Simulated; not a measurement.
**Na2CO3: one candidate structure**

Where does Na2CO3 go from the start given, CsAu3S2 type (P-3m1, No. 164)?

Computed with an electronic-structure code (DFT PBE, scalar-relativistic, plane waves, PAW, unless a step's input says otherwise).

2 further runs of the same task are left out: 2 that didn't finish.

### Step 1. The starting structure

Symmetry: P-3m1, No. 164, trigonal system. The conventional cell has a = 4.667 Å, b = 4.667 Å, c = 3.829 Å, α = 90.00°, β = 90.00°, γ = 120.00°. Na (site symmetry 3m) is surrounded by 3 O at 1.75 Å. C (site symmetry -3m) has 6 Na at 2.81 Å as nearest neighbours. O (site symmetry 2/m) is surrounded by 2 Na at 1.75 Å.

As a file:

```
CELL_PARAMETERS angstrom
4.66722 0.00000 0.00000
-2.33361 4.04193 0.00000
0.00000 0.00000 3.82905
ATOMIC_POSITIONS crystal
Na 0.66667 0.33333 0.29300
Na 0.33333 0.66667 0.70700
C 0.00000 0.00000 0.50000
O 0.50000 0.00000 0.00000
O 0.00000 0.50000 0.00000
O 0.50000 0.50000 0.00000
```

This is candidate A: CsAu3S2 type (P-3m1, No. 164).

### Step 2. A first look at the start (candidate A)

input.yaml reads:

```yaml
crystal:
  lattice:
    - [4.6672152294, 0.0, 0.0]
    - [-2.3336076147, 4.0419269535, 0.0]
    - [0.0, 0.0, 3.8290458988]
  atoms:
    - { symbol: Na, position: [0.6666666667, 0.3333333333, 0.293] }
    - { symbol: Na, position: [0.3333333333, 0.6666666667, 0.707] }
    - { symbol: C, position: [0.0, 0.0, 0.5] }
    - { symbol: O, position: [0.5, 0.0, 0.0] }
    - { symbol: O, position: [0.0, 0.5, 0.0] }
    - { symbol: O, position: [0.5, 0.5, 0.0] }
basis:
  ecutwfc: 420
kpoints:
  mp_grid: { grid: [6, 6, 6] }
hamiltonian:
  xc: pbe
scf:
  occupations: { method: gaussian, width: 0.1 }
  lower_state_search: "off"
output:
  forces: true
  stress: true
  eigenvalues: true
```

Run with:

```sh
dft run input.yaml --threads 1 --pin off --max-ram 2560MiB --backend cpu --events-out ev --progress --plain --runs-dir out
```

The program printed (excerpt; [...] marks lines left out):

```text
Warning: RAYON_NUM_THREADS=1 ignored (pool sized by the plan → 1); use --threads N
[...]
Pseudopotentials: kind: paw
Pseudopotential: Na, paw, valence charge 9, recommended cutoff 420 eV (normal), Na.paw
Pseudopotential: C, paw, valence charge 4, recommended cutoff 420 eV (normal), C.paw
Pseudopotential: O, paw, valence charge 6, recommended cutoff 420 eV (normal), O.paw
Functional definition: PBE
[...]
Crystal: 6 atoms, lattice volume = 72.233 Å³
Basis set: ecut = 420 eV, 1387 PW (Γ), exchange–correlation on 64×64×54 points (8 copies of the dense FFT grid, shifted against one another)
Bands: 26, of which v1, the nominal top of the filled ones, is band 20 counted from 1 (19 counted from 0)
Symmetry: 12 space group operations
Space group: P-3m1 (ITA 164), of the structure as read, at distance tolerance 4.2e-5 Å
k-points: 34 of 216
[...]
SCF iter   1: F=—  HF=-4905.318337 eV  |F-HF|=—  |Δ(HF+E_count)|=         —  Δρ=1.61e-2  dr2=2.94e-1  ethr=1.77e-3  ⟨swp⟩=5.3  Hψ=3814  notcnv=0
[...]
SCF iter   8: F=-4905.298543 eV  HF=-4905.298543 eV  |F-HF|=1.13e-8  |Δ(HF+E_count)|=   9.95e-8  Δρ=6.73e-6  dr2=1.97e-8  ethr=2.50e-10  ⟨swp⟩=5.7  Hψ=3311  notcnv=0
[...]
SCF converged after 8 iterations
Free energy (F): -4905.298543 eV
[...]
E sigma→0 (E₀):  -4905.282343 eV
Entropy (-TS):   -0.032399 eV (-5.400 meV/atom)
Fermi energy:    3.094644 eV
[...]
--- Forces (eV/Å), atoms counted from 1 ---
  atom   1  Na     0.00000000     0.00000000    11.05981680
  atom   2  Na     0.00000000    -0.00000000   -11.05981680
  atom   3  C      0.00000000     0.00000000     0.00000000
  atom   4  O      0.00000000     0.00000000     0.00000000
  atom   5  O      0.00000000     0.00000000     0.00000000
  atom   6  O      0.00000000     0.00000000     0.00000000
[...]
--- Stress (GPa, compression-positive) ---
       32.429510       0.000000       0.000000
        0.000000      32.429510       0.000000
        0.000000       0.000000      43.588699
  P = ⅓ Tr σ = 36.1492 GPa (361.492 kbar)
--- Band table (eV; the first three rows and the last of 34) ---
  k-point 0: bands = ["-45.2561", "-45.2365", "-18.1095", "-17.7485", "-17.7485", "-17.4385", "-17.3017", "-17.3017", "-13.5202", "-12.0428", "-12.0428", "-5.6015", "-1.0346", "-0.1559", "-0.1559", "0.9145", "2.2778", "2.2778", "3.2888", "3.2888", "3.6469", "4.0430", "4.1309", "4.1309", [...]
[...]
```

It took 3.6 s on 1 thread of Arm Neoverse V1, shared host; peak memory 0.33 GiB.

The probe gives pressure 36.1 GPa, largest force 11.06 eV/Å, gap on this mesh none (metal). Stress or forces are large, so a loose relaxation on a coarse mesh comes first.

### Step 3. A loose first relaxation (candidate A)

Edit input.yaml of step 2 so:

```diff
@@ -15,3 +15,3 @@
 kpoints:
-  mp_grid: { grid: [6, 6, 6] }
+  mp_grid: { grid: [6, 6, 4] }
 hamiltonian:
@@ -25 +25,6 @@
   eigenvalues: true
+relax:
+  adjacent_minimum: "off"
+  f_tol: 0.04
+  max_steps: 70
+  cell: { stress_tol: 0.4 }
```

Run with:

```sh
dft run input.yaml --threads 1 --pin off --max-ram 2560MiB --backend cpu --events-out ev --progress --plain --runs-dir out
```

The program printed:

```text
Warning: RAYON_NUM_THREADS=1 ignored (pool sized by the plan → 1); use --threads N
Engine: dft, aarch64-unknown-linux-gnu
[... 5 set-up lines as earlier in the session ...]
  parameter kappa = 0.804
  parameter beta = 0.06672455060314922
  exchange = pbe_x(kappa = kappa, mu = beta*pi^2/3)
  correlation = pbe_c(beta = beta)
Crystal: 6 atoms, lattice volume = 72.233 Å³
Basis set: ecut = 420 eV, 1387 PW (Γ), exchange–correlation on 64×64×54 points (8 copies of the dense FFT grid, shifted against one another)
Bands: 26, of which v1, the nominal top of the filled ones, is band 20 counted from 1 (19 counted from 0)
[... 2 set-up lines as earlier in the session ...]
k-points: 24 of 144
Non-local potential: Na, projectors of the file, l = 0: 3, l = 1: 2, l = 2: 1
Non-local potential: C, projectors of the file, l = 0: 2, l = 1: 2, l = 2: 1
Non-local potential: O, projectors of the file, l = 0: 2, l = 1: 2, l = 2: 1
PAW form: soft (Blöchl's): semilocal exchange-correlation on the pseudo side does not see the compensation charge
PAW one-centre angular grid: Na, 110 points (default); XC on 64 Gauss nodes
PAW one-centre angular grid: C, 110 points (default); XC on 64 Gauss nodes
PAW one-centre angular grid: O, 110 points (default); XC on 64 Gauss nodes
Initial density: superposition of atomic densities (neutral atoms: chi_scale 0, normalization atom), corrected by the library's trained network
Initial wavefunctions: pseudopotential atomic-orbital guess
Functional: x = pbe(κ = 0.804, μ = 0.2195149727645171), c = pbe(β = 0.06672455060314922)
SCF iter   1: F=—  HF=-4905.323871 eV  |F-HF|=—  |Δ(HF+E_count)|=         —  Δρ=1.60e-2  dr2=2.88e-1  ethr=1.77e-3  ⟨swp⟩=5.5  Hψ=2666  notcnv=0
preconditioner: auto → LDOS  [metal: Δε(μ)=0.022 eV  Ē_g=14.332 eV  σ=0.100 eV  W_gap=0.13  n_scr=20 (ndim 8)  ℏωp=26.2 eV  f_vac=0.017  D(μ)=4.78/eV (n_scr^D=46)  β→1.0]
SCF iter   2: F=—  HF=-4905.306269 eV  |F-HF|=—  |Δ(HF+E_count)|=   1.76e-2  Δρ=5.50e-3  dr2=8.71e-3  ethr=7.20e-4  ⟨swp⟩=2.0  Hψ=910  notcnv=0  defer=7
SCF iter   3: F=—  HF=-4905.305110 eV  |F-HF|=—  |Δ(HF+E_count)|=   1.16e-3  Δρ=2.56e-3  dr2=5.72e-3  ethr=2.18e-5  ⟨swp⟩=2.0  Hψ=1078  notcnv=0  defer=7
SCF iter   4: F=—  HF=-4905.304629 eV  |F-HF|=—  |Δ(HF+E_count)|=   4.81e-4  Δρ=1.28e-3  dr2=1.82e-3  ethr=1.43e-5  ⟨swp⟩=1.0  Hψ=617  notcnv=0  defer=7
SCF iter   5: F=—  HF=-4905.304545 eV  |F-HF|=—  |Δ(HF+E_count)|=   8.41e-5  Δρ=3.07e-4  dr2=6.09e-5  ethr=4.55e-6  ⟨swp⟩=1.0  Hψ=617  notcnv=0  defer=7
SCF iter   6: F=—  HF=-4905.304268 eV  |F-HF|=—  |Δ(HF+E_count)|=   2.76e-4  Δρ=9.63e-5  dr2=6.59e-6  ethr=1.52e-7  ⟨swp⟩=2.4  Hψ=1112  notcnv=0  defer=7
SCF iter   7: F=—  HF=-4905.304270 eV  |F-HF|=—  |Δ(HF+E_count)|=   1.43e-6  Δρ=2.61e-5  dr2=6.50e-7  ethr=1.65e-8  ⟨swp⟩=2.0  Hψ=819  notcnv=0  defer=7
SCF iter   8: F=-4905.304270 eV  HF=-4905.304270 eV  |F-HF|=1.49e-9  |Δ(HF+E_count)|=   2.18e-7  Δρ=6.33e-6  dr2=1.57e-8  ethr=2.50e-10  ⟨swp⟩=5.7  Hψ=2413  notcnv=0
SCF 1 converged in 8 iterations: F = -4905.304270 eV  dr2 = 1.57e-8
relax step   1: F+E_penalty+E_count = -4905.30426995 eV  Δ(F+E_penalty+E_count) = +0.000e0 eV  max|allowed force component| = 1.105e1 eV/Å  Δτ_max = 0.0000 Å  P = +36.093 GPa  Ω = 72.233 Å³  (8 SCF iters, dr2 threshold 1.00e-7 eV, accepted)
Crystal: 6 atoms, lattice volume = 69.856 Å³
Basis set: ecut = 420 eV, 1339 PW (Γ), exchange–correlation on 64×64×54 points (8 copies of the dense FFT grid, shifted against one another)
Initial density: handed on by an earlier stage of this run
Initial wavefunctions: those handed on with the density
SCF iter   1: F=—  HF=-4908.426225 eV  |F-HF|=—  |Δ(HF+E_count)|=         —  Δρ=5.60e-2  dr2=3.09e0  ethr=3.10e-3  ⟨swp⟩=5.4  Hψ=2328  notcnv=0
preconditioner: auto → Kerker (q_TF=auto, 2.486 Å⁻¹)  [metal: Δε(μ)=0.017 eV  Ē_g=14.626 eV  σ=0.100 eV  W_gap=0.09  n_scr=20 (ndim 8)  ℏωp=26.7 eV  f_vac=0.006  D(μ)=4.83/eV (n_scr^D=58)]
SCF iter   2: F=—  HF=-4908.202006 eV  |F-HF|=—  |Δ(HF+E_count)|=   2.24e-1  Δρ=2.94e-2  dr2=9.13e-1  ethr=3.10e-3  ⟨swp⟩=2.0  Hψ=914  notcnv=0  defer=12
SCF iter   3: F=—  HF=-4908.089674 eV  |F-HF|=—  |Δ(HF+E_count)|=   1.12e-1  Δρ=3.77e-3  dr2=1.49e-2  ethr=2.28e-3  ⟨swp⟩=1.9  Hψ=644  notcnv=0  defer=13
SCF iter   4: F=—  HF=-4908.089597 eV  |F-HF|=—  |Δ(HF+E_count)|=   7.70e-5  Δρ=1.75e-3  dr2=3.61e-3  ethr=3.73e-5  ⟨swp⟩=2.6  Hψ=1113  notcnv=0  defer=8
SCF iter   5: F=—  HF=-4908.089612 eV  |F-HF|=—  |Δ(HF+E_count)|=   1.47e-5  Δρ=5.52e-4  dr2=3.94e-4  ethr=9.02e-6  ⟨swp⟩=1.1  Hψ=619  notcnv=0  defer=8
SCF iter   6: F=—  HF=-4908.089599 eV  |F-HF|=—  |Δ(HF+E_count)|=   1.34e-5  Δρ=1.62e-4  dr2=2.71e-5  ethr=9.84e-7  ⟨swp⟩=2.0  Hψ=1046  notcnv=0  defer=8
SCF iter   7: F=—  HF=-4908.089607 eV  |F-HF|=—  |Δ(HF+E_count)|=   7.93e-6  Δρ=6.41e-5  dr2=3.39e-6  ethr=6.78e-8  ⟨swp⟩=2.9  Hψ=1170  notcnv=0  defer=8
SCF iter   8: F=-4908.089609 eV  HF=-4908.089609 eV  |F-HF|=1.26e-7  |Δ(HF+E_count)|=   2.07e-6  Δρ=2.90e-5  dr2=5.07e-7  ethr=1.50e-9  ⟨swp⟩=6.2  Hψ=2667  notcnv=0
SCF 2 converged in 8 iterations: F = -4908.089609 eV  dr2 = 5.07e-7
relax step   2: F+E_penalty+E_count = -4908.08960856 eV  Δ(F+E_penalty+E_count) = -2.785e0 eV  max|allowed force component| = 7.543e0 eV/Å  Δτ_max = 0.1900 Å  P = +23.462 GPa  Ω = 69.856 Å³  energy of the carried Pulay correction = +8.228e-3 eV  (8 SCF iters, dr2 threshold 6.00e-7 eV, accepted)
Crystal: 6 atoms, lattice volume = 70.590 Å³
SCF iter   1: F=—  HF=-4910.693338 eV  |F-HF|=—  |Δ(HF+E_count)|=         —  Δρ=7.25e-2  dr2=6.04e0  ethr=3.10e-3  ⟨swp⟩=5.6  Hψ=2282  notcnv=0
preconditioner: auto → Kerker (q_TF=auto, 2.482 Å⁻¹)  [metal: Δε(μ)=0.028 eV  Ē_g=14.708 eV  σ=0.100 eV  W_gap=0.16  n_scr=20 (ndim 8)  ℏωp=26.5 eV  f_vac=0.007  D(μ)=6.53/eV (n_scr^D=82)]
SCF iter   2: F=—  HF=-4910.384104 eV  |F-HF|=—  |Δ(HF+E_count)|=   3.09e-1  Δρ=3.50e-2  dr2=1.47e0  ethr=3.10e-3  ⟨swp⟩=2.0  Hψ=919  notcnv=0  defer=9
SCF iter   3: F=—  HF=-4910.252393 eV  |F-HF|=—  |Δ(HF+E_count)|=   1.32e-1  Δρ=1.06e-2  dr2=1.54e-1  ethr=3.10e-3  ⟨swp⟩=1.9  Hψ=648  notcnv=0  defer=9
SCF iter   4: F=—  HF=-4910.242677 eV  |F-HF|=—  |Δ(HF+E_count)|=   9.72e-3  Δρ=2.26e-3  dr2=4.03e-3  ethr=3.84e-4  ⟨swp⟩=1.2  Hψ=695  notcnv=0  defer=8
SCF iter   5: F=—  HF=-4910.243715 eV  |F-HF|=—  |Δ(HF+E_count)|=   1.04e-3  Δρ=6.36e-4  dr2=5.46e-4  ethr=1.01e-5  ⟨swp⟩=1.4  Hψ=666  notcnv=0  defer=6
SCF iter   6: F=—  HF=-4910.243924 eV  |F-HF|=—  |Δ(HF+E_count)|=   2.09e-4  Δρ=2.87e-4  dr2=1.16e-4  ethr=1.37e-6  ⟨swp⟩=1.0  Hψ=618  notcnv=0  defer=6
SCF iter   7: F=—  HF=-4910.243921 eV  |F-HF|=—  |Δ(HF+E_count)|=   3.59e-6  Δρ=6.15e-5  dr2=3.58e-6  ethr=2.91e-7  ⟨swp⟩=1.1  Hψ=623  notcnv=0  defer=6
SCF iter   8: F=-4910.243921 eV  HF=-4910.243921 eV  |F-HF|=1.47e-7  |Δ(HF+E_count)|=   4.46e-7  Δρ=2.30e-5  dr2=4.01e-7  ethr=1.50e-9  ⟨swp⟩=5.8  Hψ=2629  notcnv=0
SCF 3 converged in 8 iterations: F = -4910.243921 eV  dr2 = 4.01e-7
relax step   3: F+E_penalty+E_count = -4910.24392085 eV  Δ(F+E_penalty+E_count) = -2.154e0 eV  max|allowed force component| = 3.925e0 eV/Å  Δτ_max = 0.1948 Å  P = +9.418 GPa  Ω = 70.590 Å³  energy of the carried Pulay correction = +5.658e-3 eV  (8 SCF iters, dr2 threshold 6.00e-7 eV, accepted)
[... 11 lines left out ...]
relax step   4: F+E_penalty+E_count = -4911.24124748 eV  Δ(F+E_penalty+E_count) = -9.973e-1 eV  max|allowed force component| = 1.775e0 eV/Å  Δτ_max = 0.1948 Å  P = +3.676 GPa  Ω = 69.302 Å³  energy of the carried Pulay correction = +1.019e-2 eV  (8 SCF iters, dr2 threshold 6.00e-7 eV, accepted)
[... 13 lines left out ...]
relax step   5: F+E_penalty+E_count = -4911.57901934 eV  Δ(F+E_penalty+E_count) = -3.378e-1 eV  max|allowed force component| = 1.124e-1 eV/Å  Δτ_max = 0.2000 Å  P = +1.775 GPa  Ω = 69.603 Å³  energy of the carried Pulay correction = +9.120e-3 eV  (8 SCF iters, dr2 threshold 6.00e-7 eV, accepted)
[... 12 lines left out ...]
relax step   6: F+E_penalty+E_count = -4911.58920763 eV  Δ(F+E_penalty+E_count) = -1.019e-2 eV  max|allowed force component| = 1.114e-1 eV/Å  Δτ_max = 0.0016 Å  P = -0.159 GPa  Ω = 71.186 Å³  energy of the carried Pulay correction = +3.592e-3 eV  (7 SCF iters, dr2 threshold 6.00e-7 eV, accepted)
[... 11 lines left out ...]
relax step   7: F+E_penalty+E_count = -4911.59125325 eV  Δ(F+E_penalty+E_count) = -2.046e-3 eV  max|allowed force component| = 2.220e-2 eV/Å  Δτ_max = 0.0116 Å  P = -0.159 GPa  Ω = 71.126 Å³  energy of the carried Pulay correction = +3.800e-3 eV  (6 SCF iters, dr2 threshold 6.00e-7 eV, accepted)
Basis set: ecut = 420 eV, 1327 PW (Γ), exchange–correlation on 64×64×50 points (8 copies of the dense FFT grid, shifted against one another)
Initial wavefunctions: pseudopotential atomic-orbital guess (no wavefunctions were taken with the density)
iter 1 solved again at ethr=9.42e-8 eV; its pass at ethr=3.10e-3 eV (dr2=3.77e-5 eV) is discarded
SCF iter   1: F=—  HF=-4911.590841 eV  |F-HF|=—  |Δ(HF+E_count)|=         —  Δρ=4.80e-4  dr2=1.53e-5  ethr=9.42e-8  ⟨swp⟩=3.0  Hψ=3935  notcnv=0
preconditioner: auto → Kerker (q_TF=auto, 2.479 Å⁻¹)  [metal: Δε(μ)=0.041 eV  Ē_g=14.965 eV  σ=0.100 eV  W_gap=0.23  n_scr=20 (ndim 8)  ℏωp=26.4 eV  f_vac=0.007  D(μ)=5.79/eV (n_scr^D=70)]
SCF iter   2: F=—  HF=-4911.591480 eV  |F-HF|=—  |Δ(HF+E_count)|=   6.39e-4  Δρ=2.47e-4  dr2=3.77e-6  ethr=3.83e-8  ⟨swp⟩=2.0  Hψ=1036  notcnv=0
SCF iter   3: F=—  HF=-4911.591697 eV  |F-HF|=—  |Δ(HF+E_count)|=   2.17e-4  Δρ=2.52e-5  dr2=6.58e-7  ethr=9.42e-9  ⟨swp⟩=2.0  Hψ=914  notcnv=0
SCF iter   4: F=—  HF=-4911.591697 eV  |F-HF|=—  |Δ(HF+E_count)|=   2.40e-8  Δρ=1.54e-5  dr2=2.67e-7  ethr=1.64e-9  ⟨swp⟩=1.0  Hψ=624  notcnv=0
iter 5 did not close the SCF: its close was put off for the readings that it lacked (scf_convergence_deferred on its scf_iter line)
SCF iter   5: F=-4911.591697 eV  HF=-4911.591697 eV  |F-HF|=8.61e-10  |Δ(HF+E_count)|=   1.21e-8  Δρ=1.55e-6  dr2=2.66e-9  ethr=6.67e-10  ⟨swp⟩=1.0  Hψ=624  notcnv=0
SCF iter   6: F=-4911.591697 eV  HF=-4911.591697 eV  |F-HF|=4.73e-10  |Δ(HF+E_count)|=   1.34e-9  Δρ=8.88e-7  dr2=1.05e-9  ethr=6.65e-12  ⟨swp⟩=1.6  Hψ=2029  notcnv=0
SCF 8 converged in 6 iterations: F = -4911.591697 eV  dr2 = 1.05e-9
relax step   8: F+E_penalty+E_count = -4911.59169687 eV  Δ(F+E_penalty+E_count) = -4.436e-4 eV  max|allowed force component| = 2.216e-2 eV/Å  Δτ_max = 0.0000 Å  P = -0.142 GPa  Ω = 71.126 Å³  stress off target by 1.83e-1 GPa  SCF on the basis re-selected at this cell (its energy is not comparable with the rows above)  (6 SCF iters)
basis re-selected at this cell: Δ(F+E_penalty+E_count) = -4.436e-4 eV, ΔP = +0.016 GPa vs the last step (what re-selecting the basis moved, of the pressure what is left beyond the Pulay correction that the steps carried, after the strain that the cell walked since its last selection, with what the two solves' SCF thresholds leave and, on support functions, any second-order correction that the steps lacked; it is no measure of the basis error at this ecutwfc). The dense FFT grid was sized anew with the basis: this SCF ran on 32×32×25 points, the steps before it on 32×32×27, so part of this shift can come from that change (see relax.cell in the input reference). This SCF's stress stands 1.83e-1 GPa from its target on what of the cell is left free (relax.cell.stress_tol is 4.00e-1 GPa) and its largest allowed force component is 2.22e-2 eV/Å (relax.f_tol is 4.00e-2 eV/Å): within both
SCF converged after 6 iterations
Free energy (F): -4911.591697 eV
Harris-Foulkes:  -4911.591697 eV  (|F-HF|=4.73e-10)
Internal energy: -4911.562777 eV  (E = F + TS)
E sigma→0 (E₀):  -4911.577237 eV
Entropy (-TS):   -0.028920 eV (-4.820 meV/atom)
Fermi energy:    3.365162 eV
--- Per-component energies (eV) ---
  E_band       = -460.493028
  E_kinetic    = 822.003764
  E_local      = -3594.114949  (includes V_loc(G=0)·N_el)
  E_nonlocal   = 406.653425
  E_hartree    = 1258.790685
  E_xc         = -337.819688
  E_vxc        = -429.091648  (∫ρ·V_xc dr)
  E_paw        = -1092.291058  (= ΣΔE_a)
  E_vpaw       = -183.531138  (= ΣTr[D̂ρ^β])
  E_aug_tail   = 0.006598  (compensation charges beyond the density's cutoff)
  E_ewald      = -2374.791555
  E_smearing   = -0.028920  (= −TS)
  E_closure    = -0.000000  (closes the sum)
  Σ components = -4911.591697   (vs F -4911.591697, Δ=0.00e0)
--- Forces (eV/Å), atoms counted from 1 ---
  atom   1  Na     0.00000000     0.00000000     0.02216384
  atom   2  Na     0.00000000    -0.00000000    -0.02216384
  atom   3  C      0.00000000     0.00000000     0.00000000
  atom   4  O      0.00000000     0.00000000     0.00000000
  atom   5  O      0.00000000     0.00000000     0.00000000
  atom   6  O      0.00000000     0.00000000    -0.00000000
  max |Σ_I F_I| component: 1.07e-29 eV/Å
--- Stress (GPa, compression-positive) ---
       -0.122249      -0.000000      -0.000000
        0.000000      -0.122249      -0.000000
       -0.000000      -0.000000      -0.182833
  P = ⅓ Tr σ = -0.1424 GPa (-1.424 kbar)
--- Band table (eV; the first three rows and the last of 24) ---
  k-point 0: bands = ["-45.7019", "-45.6540", "-17.8337", "-17.8337", "-17.5863", "-17.5699", "-17.5699", "-17.4926", "-14.2580", "-12.2964", "-12.2964", "-5.4356", "-1.1967", "0.0677", "0.0677", "0.9911", "2.2343", "2.2343", "3.6331", "3.6331", "3.7838", "4.4007", "4.4055", "4.4055", "11.1144", "14.5198"]
  k-point 1: bands = ["-45.7008", "-45.6532", "-17.8067", "-17.8067", "-17.7494", "-17.5665", "-17.5665", "-17.5232", "-13.9768", "-12.3380", "-12.3380", "-5.4576", "-1.0373", "0.2932", "0.2932", "0.7280", "2.0795", "2.0795", "3.3824", "3.3824", "3.6560", "3.7977", "4.2744", "4.2744", "12.2942", "15.4114"]
  k-point 2: bands = ["-45.6997", "-45.6524", "-17.8939", "-17.7794", "-17.7794", "-17.5630", "-17.5630", "-17.5535", "-13.7076", "-12.3801", "-12.3801", "-5.4985", "-0.8742", "0.5714", "0.5763", "0.5763", "1.9333", "1.9333", "2.9444", "3.0325", "3.0325", "3.8118", "4.1877", "4.1877", "13.7416", "16.4205"]
  k-point 23: bands = ["-45.6761", "-45.6761", "-17.8182", "-17.7132", "-17.7132", "-17.6739", "-17.6739", "-17.5302", "-13.1265", "-13.1265", "-12.4256", "-5.2769", "0.3563", "0.4337", "0.4337", "0.9128", "0.9128", "2.0244", "2.7450", "2.7450", "3.4451", "3.8358", "3.8358", "4.1140", "15.2125", "15.2125"]
--- Relaxed structure (7 steps of the walk, 7 accepted, 1 SCFs on fresh bases) ---
  F+E_penalty+E_count = -4911.59169687 eV   max|allowed force component| = 2.216e-2 eV/Å   (the final SCF, on the basis selected at the relaxed cell)
  cell:  # Å, volume = 71.1256 Å³
    - [4.770833523030543, 0.0, 0.0]
    - [-2.3854167615152715, 4.131663028170862, 1.4953400983252077e-32]
    - [0.0, 1.4165832130591884e-32, 3.608332502672349]
  atoms:
    - { symbol: Na, position: [0.6666666666666667, 0.33333333333333337, 0.49924109371945696] }
    - { symbol: Na, position: [0.3333333333333333, 0.6666666666666667, 0.500758906280543] }
    - { symbol: C, position: [5.97531665956834e-35, 1.2904885036267144e-35, 0.5000000000000001] }
    - { symbol: O, position: [0.5, 2.2831719679549498e-35, -9.780148579379988e-35] }
    - { symbol: O, position: [-3.585676830499844e-66, 0.5, 1.9560297158760172e-35] }
    - { symbol: O, position: [0.5, 0.5, 1.9560297158760172e-35] }
```

It took 24 s on 1 thread of Arm Neoverse V1, shared host; peak memory 0.34 GiB.

The steps of the relaxation:

| step | E - E(step 1) (eV/cell) | largest force component (eV/Å) | pressure (GPa) | volume (Å³) |
| --- | --- | --- | --- | --- |
| 1 | 0.0000 | 11.0522 | 36.09 | 72.23 |
| 2 | -2.7853 | 7.5429 | 23.46 | 69.86 |
| 3 | -4.9397 | 3.9248 | 9.42 | 70.59 |
| 4 | -5.9370 | 1.7746 | 3.68 | 69.30 |
| 5 | -6.2747 | 0.1124 | 1.78 | 69.60 |
| 6 | -6.2849 | 0.1114 | -0.16 | 71.19 |
| 7 | -6.2870 | 0.0222 | -0.16 | 71.13 |
| 8 | -6.2874 | 0.0222 | -0.14 | 71.13 |

Step 1 is the start. Step 8 repeats the geometry before it on a plane-wave basis chosen anew for that cell, so its energy need not be comparable with the rows above.

|  | before | after | change |
| --- | --- | --- | --- |
| a (Å) | 4.667 | 4.771 | +2.2 % |
| b (Å) | 4.667 | 4.771 | +2.2 % |
| c (Å) | 3.829 | 3.608 | -5.8 % |
| volume (Å³/atom) | 12.04 | 11.85 | -1.5 % |
| shortest distance (Å) | 1.753 | 2.268 | +29.3 % |
| space group (0.01 Å) | P-3m1 | P6/mmm | changed |

Forces and stress were held to the start's 12 operations: a distortion of lower symmetry was not tested.

[end of part 1 of 2]
